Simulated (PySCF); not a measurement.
**C₂H₈BOP: core binding energies at several levels of theory**

Aim: compute the core binding energies of C₂H₈BOP (`C=CO[BH2-][PH3+]`) at several levels, and see how far they spread and what each costs.

The runs use PySCF 2.14.0, with density-fitted response routines of our own; the level of theory stands in each step. All values are computed, except where a source is named. Atoms are numbered from 0 throughout.

### 1 Starting geometry

13 atoms, charge 0, multiplicity 1; geometry from: GFN2-xTB. The atoms were then displaced at random by about 0.01 Å, so the start is not that level's minimum.

Bonds of the start (Å): C0–C1 1.33, C1–O2 1.36, O2–B3 1.45, B3–P4 1.96, C0–H5 1.11, C0–H6 1.06, C1–H7 1.08, B3–H8 1.22, B3–H9 1.18, P4–H10 1.39, P4–H11 1.39, P4–H12 1.37.

### 2 Relaxing the molecule at PBE0-D3(BJ)/def2-SVP

What the job is given:

```
{"job": {"xc": "PBE0", "basis": "def2-SVP", "d3": "d3bj", "grid": 1, "shake": 0.01, "kind": "geom"}, "charge": 0, "multiplicity": 1}
C      2.391380     0.704720    -0.068150
C      1.457700    -0.231490     0.054800
O      0.153070    -0.073910    -0.286120
B     -0.841970    -1.121510    -0.153830
P     -1.944380     0.322080    -0.881890
H      2.108790     1.705450    -0.461740
H      3.402550     0.559640     0.208330
H      1.738830    -1.201380     0.442150
H     -1.193910    -1.397870     0.978500
H     -0.789200    -2.034830    -0.899300
H     -1.798970     1.444500    -0.083460
H     -3.279810     0.503180    -1.215020
H     -1.398250     0.804530    -2.037560
```

Command:

```sh
$ OMP_NUM_THREADS=1 python probes_run.py task.json out
```

This one command runs all jobs of the session in turn.

The program printed:

```text
step   0  E = -521.82994484  max force = 0.046458
step   1  E = -521.84027897  max force = 0.013179
step   2  E = -521.84465187  max force = 0.009112
step   3  E = -521.84627843  max force = 0.011881
step   4  E = -521.84663153  max force = 0.014600
step   5  E = -521.84832701  max force = 0.006247
step   6  E = -521.84861410  max force = 0.003081
step   7  E = -521.84872281  max force = 0.001662
step   8  E = -521.84873528  max force = 0.000328
optimisation converged
```

Run time: 43 s. Hardware: 1 thread of Arm Neoverse V1, shared host; peak memory 0.46 GiB.

The steps of the relaxation:

| step | energy from step 0 (eV) | largest force component (eV/Å) |
| --- | --- | --- |
| 0 | 0.0000 | 2.3890 |
| 1 | -0.2812 | 0.6777 |
| 2 | -0.4002 | 0.4686 |
| 3 | -0.4445 | 0.6109 |
| 4 | -0.4541 | 0.7508 |
| 5 | -0.5002 | 0.3212 |
| 6 | -0.5080 | 0.1584 |
| 7 | -0.5110 | 0.0855 |
| 8 | -0.5113 | 0.0169 |

Close pairs (by a distance rule), those that changed most:

| bond | before (Å) | after (Å) | change (Å) |
| --- | --- | --- | --- |
| P4–H12 | 1.366 | 1.416 | +0.050 |
| B3–H9 | 1.180 | 1.230 | +0.050 |
| C0–H6 | 1.058 | 1.090 | +0.032 |
| P4–H10 | 1.385 | 1.416 | +0.031 |
| P4–H11 | 1.388 | 1.413 | +0.025 |
| B3–P4 | 1.957 | 1.981 | +0.024 |
| C1–O2 | 1.358 | 1.338 | -0.019 |
| C0–H5 | 1.112 | 1.093 | -0.019 |

The final coordinates are the input of the step that follows.

| at the end point | value |
| --- | --- |
| rotational constants (GHz, main isotopes) | 16.717, 1.445, 1.363 |
| dipole moment (D) | 4.95 |

### 3 Core holes by ΔSCF: SCAN, X2C

What the job is given:

```
{"job": {"kind": "xps"}, "charge": 0, "multiplicity": 1}
C      2.749521     0.522989     0.081191
C      1.644480    -0.229925     0.085101
O      0.438309     0.217875    -0.282600
B     -0.690029    -0.678188    -0.236934
P     -2.215892     0.366446    -0.946687
H      2.716459     1.569724    -0.230043
H      3.701429     0.093589     0.393580
H      1.684875    -1.282979     0.400763
H     -1.119319    -0.988131     0.873299
H     -0.684999    -1.626823    -1.019807
H     -2.634305     1.538566    -0.270423
H     -3.420174    -0.372127    -0.974711
H     -2.164356     0.852044    -2.275931
```

Method: delta-SCF UKS SCAN, pcX-2 on the ionised atom, pcseg-1 elsewhere, spin-free X2C.

The program printed:

```text
ground state, core basis on atom 0 (C), 145 functions
  cycle   1  E = -523.04657818  |g| = 6.31e-01
  cycle   2  E = -522.85460777  |g| = 1.14e+00
  cycle   3  E = -523.13447798  |g| = 2.23e-01
  cycle   4  E = -523.14487854  |g| = 7.50e-02
  cycle   5  E = -523.14591015  |g| = 3.84e-02
  cycle   6  E = -523.14634873  |g| = 5.76e-03
  cycle   7  E = -523.14635719  |g| = 1.14e-03
  cycle   8  E = -523.14635866  |g| = 4.85e-04
  E(ground) = -523.17703398 Eh
hole in C 1s of atom 0
  cycle   1  E = -511.94487629  |g| = 1.51e+00
  cycle   2  E = -511.05174693  |g| = 1.91e+00
  cycle   3  E = -512.36353329  |g| = 6.03e-01
  cycle   4  E = -512.43314356  |g| = 4.76e-01
  cycle   5  E = -512.52202016  |g| = 6.77e-02
  cycle   6  E = -512.52350325  |g| = 2.71e-02
  cycle   7  E = -512.52395645  |g| = 6.24e-03
  cycle   8  E = -512.52398509  |g| = 2.21e-03
  cycle   9  E = -512.52398945  |g| = 1.54e-03
  cycle  10  E = -512.52399107  |g| = 6.17e-04
  cycle  11  E = -512.52399203  |g| = 1.96e-04
  E(ion) = -512.55420699 Eh   <S^2> = 0.7764   hole on atom = 1.000   binding energy = 289.062 eV
ground state, core basis on atom 1 (C), 145 functions
  cycle   1  E = -523.14816802  |g| = 6.04e-02
  cycle   2  E = -523.14757807  |g| = 5.23e-02
  cycle   3  E = -523.14776478  |g| = 4.60e-02
  cycle   4  E = -523.14832493  |g| = 7.53e-03
  cycle   5  E = -523.14833664  |g| = 1.26e-03
  cycle   6  E = -523.14833681  |g| = 3.23e-04
  E(ground) = -523.17890698 Eh
hole in C 1s of atom 1
  cycle   1  E = -511.87022688  |g| = 1.51e+00
  cycle   2  E = -510.80758657  |g| = 2.08e+00
  cycle   3  E = -512.31602405  |g| = 5.08e-01
  cycle   4  E = -512.32441545  |g| = 4.59e-01
  cycle   5  E = -512.43315612  |g| = 1.35e-01
  cycle   6  E = -512.44044308  |g| = 3.66e-02
  cycle   7  E = -512.44134659  |g| = 1.31e-02
  cycle   8  E = -512.44167618  |g| = 9.48e-03
  cycle   9  E = -512.44190789  |g| = 6.56e-03
  cycle  10  E = -512.44205895  |g| = 3.37e-03
  cycle  11  E = -512.44207423  |g| = 1.15e-03
  cycle  12  E = -512.44207518  |g| = 6.17e-04
  cycle  13  E = -512.44207605  |g| = 1.61e-04
  E(ion) = -512.47165356 Eh   <S^2> = 0.8659   hole on atom = 1.000   binding energy = 291.359 eV
ground state, core basis on atom 2 (O), 145 functions
  cycle   1  E = -523.17391743  |g| = 1.02e-01
  cycle   2  E = -523.17177680  |g| = 1.09e-01
  cycle   3  E = -523.17326710  |g| = 6.93e-02
  cycle   4  E = -523.17435149  |g| = 8.97e-03
  cycle   5  E = -523.17437302  |g| = 1.19e-03
  cycle   6  E = -523.17437137  |g| = 4.59e-04
  E(ground) = -523.20274416 Eh
hole in O 1s of atom 2
  cycle   1  E = -502.58385693  |g| = 2.23e+00
  cycle   2  E = -501.85770098  |g| = 2.33e+00
  cycle   3  E = -503.22094315  |g| = 6.34e-01
  cycle   4  E = -503.26040976  |g| = 5.22e-01
  cycle   5  E = -503.41614269  |g| = 7.31e-02
  cycle   6  E = -503.41816488  |g| = 2.33e-02
  cycle   7  E = -503.41844580  |g| = 5.60e-03
  cycle   8  E = -503.41846755  |g| = 1.93e-03
  cycle   9  E = -503.41847303  |g| = 1.33e-03
  cycle  10  E = -503.41847754  |g| = 1.15e-03
  cycle  11  E = -503.41848954  |g| = 9.24e-04
  cycle  12  E = -503.41850111  |g| = 5.21e-04
  cycle  13  E = -503.41850299  |g| = 2.34e-04
  E(ion) = -503.44724256 Eh   <S^2> = 0.7662   hole on atom = 1.000   binding energy = 537.575 eV
ground state, core basis on atom 3 (B), 145 functions
  cycle   1  E = -523.13701786  |g| = 8.67e-02
  cycle   2  E = -523.13450627  |g| = 1.37e-01
  cycle   3  E = -523.13789337  |g| = 2.63e-02
  cycle   4  E = -523.13797854  |g| = 1.71e-02
  cycle   5  E = -523.13806744  |g| = 3.28e-03
  cycle   6  E = -523.13807075  |g| = 4.86e-04
  E(ground) = -523.17042539 Eh
hole in B 1s of atom 3
  cycle   1  E = -515.54081743  |g| = 1.18e+00
  cycle   2  E = -513.34351747  |g| = 2.06e+00
  cycle   3  E = -515.77098514  |g| = 5.62e-01
  cycle   4  E = -515.93757570  |g| = 2.13e-01
  cycle   5  E = -515.95626169  |g| = 1.10e-01
  cycle   6  E = -515.95966238  |g| = 6.48e-02
  cycle   7  E = -515.96167674  |g| = 1.18e-02
  cycle   8  E = -515.96173188  |g| = 7.29e-03
  cycle   9  E = -515.96175953  |g| = 1.78e-03
  cycle  10  E = -515.96176179  |g| = 6.02e-04
  cycle  11  E = -515.96176275  |g| = 2.98e-04
  E(ion) = -515.99474618 Eh   <S^2> = 0.7717   hole on atom = 1.000   binding energy = 195.260 eV
ground state, core basis on atom 4 (P), 156 functions
  cycle   1  E = -523.25879513  |g| = 3.39e-01
  cycle   2  E = -523.25880294  |g| = 2.68e-02
  cycle   3  E = -523.25861131  |g| = 3.74e-02
  cycle   4  E = -523.25898169  |g| = 1.04e-02
  cycle   5  E = -523.25900177  |g| = 3.95e-03
  cycle   6  E = -523.25900695  |g| = 8.12e-04
  cycle   7  E = -523.25900656  |g| = 1.10e-04
  E(ground) = -523.25987093 Eh
hole in P 1s of atom 4
  cycle   1  E = -443.03306688  |g| = 4.72e+00
  cycle   2  E = -438.50279225  |g| = 3.00e+00
  cycle   3  E = -416.66752086  |g| = 4.08e+00
  cycle   4  E = -443.91150714  |g| = 6.33e-01
  cycle   5  E = -444.08590849  |g| = 4.14e-01
  cycle   6  E = -444.14531606  |g| = 2.38e-01
  cycle   7  E = -444.16490675  |g| = 1.12e-01
  cycle   8  E = -444.17060829  |g| = 3.61e-02
  cycle   9  E = -444.17152232  |g| = 9.06e-03
  cycle  10  E = -444.17154984  |g| = 3.14e-03
  cycle  11  E = -444.17156018  |g| = 1.20e-03
  cycle  12  E = -444.17156152  |g| = 3.68e-04
  E(ion) = -444.17322216 Eh   <S^2> = 0.7526   hole on atom = 1.000   binding energy = 2152.057 eV
hole in P 2p of atom 4
  cycle   1  E = -517.77015100  |g| = 1.38e+00
  cycle   2  E = -513.10091929  |g| = 2.31e+00
  cycle   3  E = -516.75209005  |g| = 1.40e+00
  cycle   4  E = -518.04533026  |g| = 3.78e-01
  cycle   5  E = -518.08492761  |g| = 3.62e-01
  cycle   6  E = -518.14269110  |g| = 1.35e-01
  cycle   7  E = -518.14982015  |g| = 6.05e-02
  cycle   8  E = -518.15178844  |g| = 2.39e-02
  cycle   9  E = -518.15206727  |g| = 6.40e-03
  cycle  10  E = -518.15209558  |g| = 1.72e-03
  cycle  11  E = -518.15209647  |g| = 6.30e-04
  cycle  12  E = -518.15209751  |g| = 2.23e-04
  E(ion) = -518.16282120 Eh   <S^2> = 0.7539   hole on atom = 1.002   binding energy = 138.698 eV
  2p3/2 = 138.480 eV   2p1/2 = 139.373 eV
```

It took 39 s on 1 thread of Arm Neoverse V1, shared host; peak memory 0.55 GiB.

Binding energies by hole, beside the orbital energy of the ground state; the difference holds orbital relaxation and, for a density functional, its self-interaction error:

| hole | stands for | environment | ΔSCF (eV; 2p as the shell's mean) | −ε (eV) | ⟨S²⟩ |
| --- | --- | --- | --- | --- | --- |
| C1s on C0 | C0 | β carbon of an enol-ether or enamine type C=C | 289.06 | 272.4 | 0.776 |
| C1s on C1 | C1 | alkene carbon bearing oxygen | 291.36 (doubtful) | 274.5 | 0.866 |
| O1s on O2 | O2 | oxygen bonded to C, B | 537.57 | 516.3 | 0.766 |
| B1s on B3 | B3 | boron bonded to O, P, 2 H | 195.26 | 179.8 | 0.772 |
| P1s on P4 | P4 | phosphorus bonded to B, 3 H | 2152.06 | 2094.6 | 0.753 |
| P2p on P4 | P4 | phosphorus bonded to B, 3 H | 138.78 | 127.6 | 0.754 |

Doubtful: the ion did not converge, its hole moved, or its ⟨S²⟩ is well above 0.75.

With the spin-orbit splitting: P4 2p3/2 138.48, 2p1/2 139.37 eV. The table gives each 2p level as the mean over the whole 2p shell (two parts 2p3/2, one part 2p1/2), which differs a little from the single hole in the log.

### 4 Core holes by ΔSCF: B3LYP, X2C

Settings changed since step 3:

```diff
@@ -1,2 +1,2 @@
-{"job": {"kind": "xps"}, "charge": 0, "multiplicity": 1}
+{"job": {"kind": "xps", "xc": "B3LYP"}, "charge": 0, "multiplicity": 1}
 C      2.749521     0.522989     0.081191
```

Level: delta-SCF UKS B3LYP, pcX-2 on the ionised atom, pcseg-1 elsewhere, spin-free X2C.

The program printed:

```text
ground state, core basis on atom 0 (C), 145 functions
  cycle   1  E = -523.16042446  |g| = 6.35e-01
  cycle   2  E = -523.03668593  |g| = 1.02e+00
  cycle   3  E = -523.25064164  |g| = 1.58e-01
  cycle   4  E = -523.25567076  |g| = 5.61e-02
  cycle   5  E = -523.25629224  |g| = 2.33e-02
  cycle   6  E = -523.25644888  |g| = 2.82e-03
  cycle   7  E = -523.25645143  |g| = 5.93e-04
  cycle   8  E = -523.25645194  |g| = 1.74e-04
  E(ground) = -523.25657306 Eh
hole in C 1s of atom 0
  cycle   1  E = -512.05669797  |g| = 1.51e+00
  cycle   2  E = -511.40572620  |g| = 1.82e+00
  cycle   3  E = -512.53068297  |g| = 4.85e-01
  cycle   4  E = -512.56869261  |g| = 3.90e-01
  cycle   5  E = -512.62701218  |g| = 4.46e-02
  cycle   6  E = -512.62771002  |g| = 1.56e-02
  cycle   7  E = -512.62785900  |g| = 3.16e-03
  cycle   8  E = -512.62786789  |g| = 1.53e-03
  cycle   9  E = -512.62786979  |g| = 6.79e-04
  cycle  10  E = -512.62787121  |g| = 2.16e-04
  E(ion) = -512.62801353 Eh   <S^2> = 0.7649   hole on atom = 1.000   binding energy = 289.218 eV
ground state, core basis on atom 1 (C), 145 functions
  cycle   1  E = -523.25798794  |g| = 4.56e-02
  cycle   2  E = -523.25784798  |g| = 3.25e-02
  cycle   3  E = -523.25798807  |g| = 2.07e-02
  cycle   4  E = -523.25809020  |g| = 5.28e-03
  cycle   5  E = -523.25809685  |g| = 7.73e-04
  cycle   6  E = -523.25809701  |g| = 1.43e-04
  E(ground) = -523.25840066 Eh
hole in C 1s of atom 1
  cycle   1  E = -511.98426659  |g| = 1.51e+00
  cycle   2  E = -511.17256439  |g| = 1.96e+00
  cycle   3  E = -512.46480542  |g| = 4.19e-01
  cycle   4  E = -512.49810753  |g| = 3.03e-01
  cycle   5  E = -512.54220516  |g| = 9.48e-02
  cycle   6  E = -512.54563674  |g| = 2.03e-02
  cycle   7  E = -512.54587519  |g| = 4.88e-03
  cycle   8  E = -512.54593601  |g| = 3.21e-03
  cycle   9  E = -512.54597923  |g| = 2.08e-03
  cycle  10  E = -512.54601066  |g| = 8.60e-04
  cycle  11  E = -512.54601328  |g| = 2.94e-04
  E(ion) = -512.54630705 Eh   <S^2> = 0.7865   hole on atom = 1.000   binding energy = 291.491 eV
ground state, core basis on atom 2 (O), 145 functions
  cycle   1  E = -523.28242894  |g| = 6.90e-02
  cycle   2  E = -523.28204727  |g| = 5.51e-02
  cycle   3  E = -523.28230499  |g| = 3.89e-02
  cycle   4  E = -523.28258052  |g| = 5.35e-03
  cycle   5  E = -523.28258871  |g| = 4.96e-04
  E(ground) = -523.28313691 Eh
hole in O 1s of atom 2
  cycle   1  E = -502.70799902  |g| = 2.24e+00
  cycle   2  E = -502.18142901  |g| = 2.26e+00
  cycle   3  E = -503.43841160  |g| = 4.70e-01
  cycle   4  E = -503.45959473  |g| = 3.78e-01
  cycle   5  E = -503.53575555  |g| = 4.42e-02
  cycle   6  E = -503.53645474  |g| = 1.16e-02
  cycle   7  E = -503.53652518  |g| = 2.03e-03
  cycle   8  E = -503.53652677  |g| = 4.87e-04
  E(ion) = -503.53710462 Eh   <S^2> = 0.7567   hole on atom = 1.000   binding energy = 537.317 eV
ground state, core basis on atom 3 (B), 145 functions
  cycle   1  E = -523.24944520  |g| = 5.07e-02
  cycle   2  E = -523.24891881  |g| = 6.69e-02
  cycle   3  E = -523.24969888  |g| = 1.44e-02
  cycle   4  E = -523.24973073  |g| = 7.09e-03
  cycle   5  E = -523.24974472  |g| = 1.13e-03
  cycle   6  E = -523.24974466  |g| = 1.82e-04
  E(ground) = -523.25012819 Eh
hole in B 1s of atom 3
  cycle   1  E = -515.63498256  |g| = 1.18e+00
  cycle   2  E = -514.61566778  |g| = 1.69e+00
  cycle   3  E = -515.97497248  |g| = 3.98e-01
  cycle   4  E = -516.05194524  |g| = 1.50e-01
  cycle   5  E = -516.06290457  |g| = 4.99e-02
  cycle   6  E = -516.06373357  |g| = 3.37e-02
  cycle   7  E = -516.06431489  |g| = 4.58e-03
  cycle   8  E = -516.06432697  |g| = 3.23e-03
  cycle   9  E = -516.06433317  |g| = 9.02e-04
  cycle  10  E = -516.06433495  |g| = 3.26e-04
  E(ion) = -516.06466618 Eh   <S^2> = 0.7602   hole on atom = 1.000   binding energy = 195.526 eV
ground state, core basis on atom 4 (P), 156 functions
  cycle   1  E = -523.35042766  |g| = 1.93e-01
  cycle   2  E = -523.35052744  |g| = 3.72e-02
  cycle   3  E = -523.35054121  |g| = 2.53e-02
  cycle   4  E = -523.35062254  |g| = 1.07e-02
  cycle   5  E = -523.35064271  |g| = 1.68e-03
  cycle   6  E = -523.35064338  |g| = 4.03e-04
  E(ground) = -523.35106185 Eh
hole in P 1s of atom 4
  cycle   1  E = -443.19335241  |g| = 4.76e+00
  cycle   2  E = -441.38073066  |g| = 2.71e+00
  cycle   3  E = -438.60330572  |g| = 2.38e+00
  cycle   4  E = -444.25322626  |g| = 3.54e-01
  cycle   5  E = -444.27601979  |g| = 3.01e-01
  cycle   6  E = -444.32178156  |g| = 8.91e-02
  cycle   7  E = -444.32557109  |g| = 2.06e-02
  cycle   8  E = -444.32576713  |g| = 5.81e-03
  cycle   9  E = -444.32578131  |g| = 2.72e-03
  cycle  10  E = -444.32578397  |g| = 6.72e-04
  cycle  11  E = -444.32578452  |g| = 2.07e-04
  E(ion) = -444.32615346 Eh   <S^2> = 0.7518   hole on atom = 1.000   binding energy = 2150.377 eV
hole in P 2p of atom 4
  cycle   1  E = -517.88498526  |g| = 1.37e+00
  cycle   2  E = -516.14170825  |g| = 1.81e+00
  cycle   3  E = -517.98908005  |g| = 6.40e-01
  cycle   4  E = -518.24428556  |g| = 1.13e-01
  cycle   5  E = -518.25546092  |g| = 6.40e-02
  cycle   6  E = -518.25775427  |g| = 1.67e-02
  cycle   7  E = -518.25788039  |g| = 8.91e-03
  cycle   8  E = -518.25792018  |g| = 3.20e-03
  cycle   9  E = -518.25792469  |g| = 6.37e-04
  cycle  10  E = -518.25792485  |g| = 2.47e-04
  E(ion) = -518.25827899 Eh   <S^2> = 0.7522   hole on atom = 1.002   binding energy = 138.582 eV
  2p3/2 = 138.352 eV   2p1/2 = 139.237 eV
```

Wall time 45 s (1 thread of Arm Neoverse V1, shared host); peak memory 0.61 GiB.

Binding energies by hole, beside the orbital energy of the ground state; the difference holds orbital relaxation and, for a density functional, its self-interaction error:

| hole | stands for | environment | ΔSCF (eV; 2p as the shell's mean) | −ε (eV) | ⟨S²⟩ |
| --- | --- | --- | --- | --- | --- |
| C1s on C0 | C0 | β carbon of an enol-ether or enamine type C=C | 289.22 | 275.8 | 0.765 |
| C1s on C1 | C1 | alkene carbon bearing oxygen | 291.49 | 277.9 | 0.786 |
| O1s on O2 | O2 | oxygen bonded to C, B | 537.32 | 520.5 | 0.757 |
| B1s on B3 | B3 | boron bonded to O, P, 2 H | 195.53 | 183.5 | 0.760 |
| P1s on P4 | P4 | phosphorus bonded to B, 3 H | 2150.38 | 2104.1 | 0.752 |
| P2p on P4 | P4 | phosphorus bonded to B, 3 H | 138.65 | 129.9 | 0.752 |

With the spin-orbit splitting: P4 2p3/2 138.35, 2p1/2 139.24 eV. The table gives each 2p level as the mean over the whole 2p shell (two parts 2p3/2, one part 2p1/2), which differs a little from the single hole in the log.

(Continued in part 2 of 4.)
